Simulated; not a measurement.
# CHGaP (doublet): inputs that go wrong

4 inputs are run for CHGaP (doublet) as typed; the log has to tell whether the result can be used and what must change.

Program: an electronic-structure code, Gaussian basis. Level of theory: the settings change from run to run. These are calculated values, not measurements.

26 further runs of the same task are left out: 1 for a known fault of the program, 13 that didn't finish, 12 set aside as unsound or not needed.

### Step 1. The system

The geometry is a PBE0/def2-TZVP stationary point (not a proven minimum). No spin-orbit coupling is included. The filled d shell of Ga may be among the frozen orbitals whatever the setting's name suggests; the logs give the count.

4 atoms, charge 0, spin multiplicity 2.

Atoms are counted from 1 here; the program's logs count them from 0.

Bond lengths: C1–Ga2 1.912 Å, Ga2–P3 2.281 Å, P3–H4 1.429 Å. Angles: C1–Ga2–P3 177.3°, Ga2–P3–H4 88.1°.

### Step 2. Try 1

File in.yaml:

```yaml
crystal:
  periodic: [false, false, false]
  atoms:
    - {symbol: C, position_ang: [0.000000, 0.005146, 2.351390]}
    - {symbol: Ga, position_ang: [0.000000, 0.015029, 0.439090]}
    - {symbol: P, position_ang: [0.000000, -0.079744, -1.839941]}
    - {symbol: H, position_ang: [0.000000, 1.349568, -1.851901]}
basis:
  gaussian: {orbitals: cc-pVDZ}
magnetization: {spin_polarized: false, initial_magnetization: 1}
hamiltonian: {xc: pbe}
correlation: {active_space: {window: {electrons: 3, orbitals: 3}}}
```

On the command line:

```console
dft run in.yaml --threads 1 --pin off --events-out ev --progress --plain --max-ram 2393MiB
```

The program printed:

```text
Error: invalid value for `correlation.active_space`: it starts from restricted Hartree–Fock orbitals; set hamiltonian.xc: hf without magnetization.spin_polarized
```

Wall time 0.03 s (1 thread of Arm Neoverse V1, shared host).

Diagnosis: The run was refused. An active space is asked on a functional's orbitals. To mend it, start from Hartree-Fock.

### Step 3. Try 2

File in.yaml:

```yaml
crystal:
  periodic: [false, false, false]
  atoms:
    - {symbol: C, position_ang: [0.000000, 0.005146, 2.351390]}
    - {symbol: Ga, position_ang: [0.000000, 0.015029, 0.439090]}
    - {symbol: P, position_ang: [0.000000, -0.079744, -1.839941]}
    - {symbol: H, position_ang: [0.000000, 1.349568, -1.851901]}
basis:
  gaussian: {orbitals: cc-pVDZ, fitting: {mean_field: def2-universal-jkfit}}
magnetization: {spin_polarized: false, initial_magnetization: 1}
correlation: {active_space: {window: {electrons: 3, orbitals: 3}, states: [{multiplicity: 2, weights: [1, 1]}], root: 5}}
```

The command is unchanged.

The program printed:

```text
Error: the active space averages no state 5, counted from zero
```

It took 0.03 s on 1 thread of Arm Neoverse V1, shared host.

Diagnosis: The run was refused. The root asked for lies beyond the states averaged. Cure: average more states or name a lower root.

### Step 4. Try 3

File in.yaml:

```yaml
crystal:
  periodic: [false, false, false]
  atoms:
    - {symbol: C, position_ang: [0.000000, 0.005146, 2.351390]}
    - {symbol: Ga, position_ang: [0.000000, 0.015029, 0.439090]}
    - {symbol: P, position_ang: [0.000000, -0.079744, -1.839941]}
    - {symbol: H, position_ang: [0.000000, 1.349568, -1.851901]}
basis:
  gaussian: {orbitals: cc-pVDZ}
correlation: {method: sc_nevpt2, electrons: valence, active_space: {window: {electrons: 3, orbitals: 3}}}
magnetization: {spin_polarized: true, initial_magnetization: 1}
```

The command is unchanged.

The program printed:

```text
Error: invalid value for `correlation.active_space`: it starts from restricted Hartree–Fock orbitals; set hamiltonian.xc: hf without magnetization.spin_polarized
```

It took 0.03 s on 1 thread of Arm Neoverse V1, shared host.

**Diagnosis.** The run was refused. An active space is asked on unrestricted orbitals. Fix: drop spin_polarized: true.

### Step 5. Try 4

File in.yaml:

```yaml
crystal:
  periodic: [false, false, false]
  atoms:
    - {symbol: C, position_ang: [0.000000, 0.005146, 2.351390]}
    - {symbol: Ga, position_ang: [0.000000, 0.015029, 0.439090]}
    - {symbol: P, position_ang: [0.000000, -0.079744, -1.839941]}
    - {symbol: H, position_ang: [0.000000, 1.349568, -1.851901]}
basis:
  gaussian: {orbitals: STO-3G}
magnetization: {spin_polarized: false, initial_magnetization: 1}
correlation: {method: mp4, electrons: outside_noble_gas}
output: {forces: true}
```

Launched as before.

The program printed:

```text
Error: YAML parse error: error: line 11 column 23: unknown variant `mp4`, expected one of mp2, rpa, ccsd, ccsd_t, bccd, bccd_t, ccsdt, ccsdt_q, ccsdt_q_b, ccsdtq, fci, sc_nevpt2, fic_nevpt4_sd, fic_mrcisd_q, fic_mrcisd_q_relaxed
  --> <input>:11:23
   |
 9 |   gaussian: {orbitals: STO-3G}
10 | magnetization: {spin_polarized: false, initial_magnetization: 1}
11 | correlation: {method: mp4, electrons: outside_noble_gas}
   |                       ^ unknown variant `mp4`, expected one of mp2, rpa, ccsd, ccsd_t, bccd, bccd_t, ccsdt, ccsdt_q, ccsdt_q_b, ccsdtq, fci, sc_nevpt2, fic_nevpt4_sd, fic_mrcisd_q, fic_mrcisd_q_relaxed
12 | output: {forces: true}
   |
```

Wall time 0.03 s (1 thread of Arm Neoverse V1, shared host).

**Diagnosis.** The run was refused. The method's name isn't one that the program knows. Fix: name one from the list in the message.

### Step 6. Summary

```
try                level    ended                                                cause    time
  1  CASSCF(3,3)/cc-pVDZ  refused  an active space is asked on a functional's orbitals  0.03 s
  2  CASSCF(3,3)/cc-pVDZ  refused   the root asked for lies beyond the states averaged  0.03 s
  3  NEVPT2(3,3)/cc-pVDZ  refused    an active space is asked on unrestricted orbitals  0.03 s
  4         'mp4'/STO-3G  refused   the method's name isn't one that the program knows  0.03 s
```

4 refused.
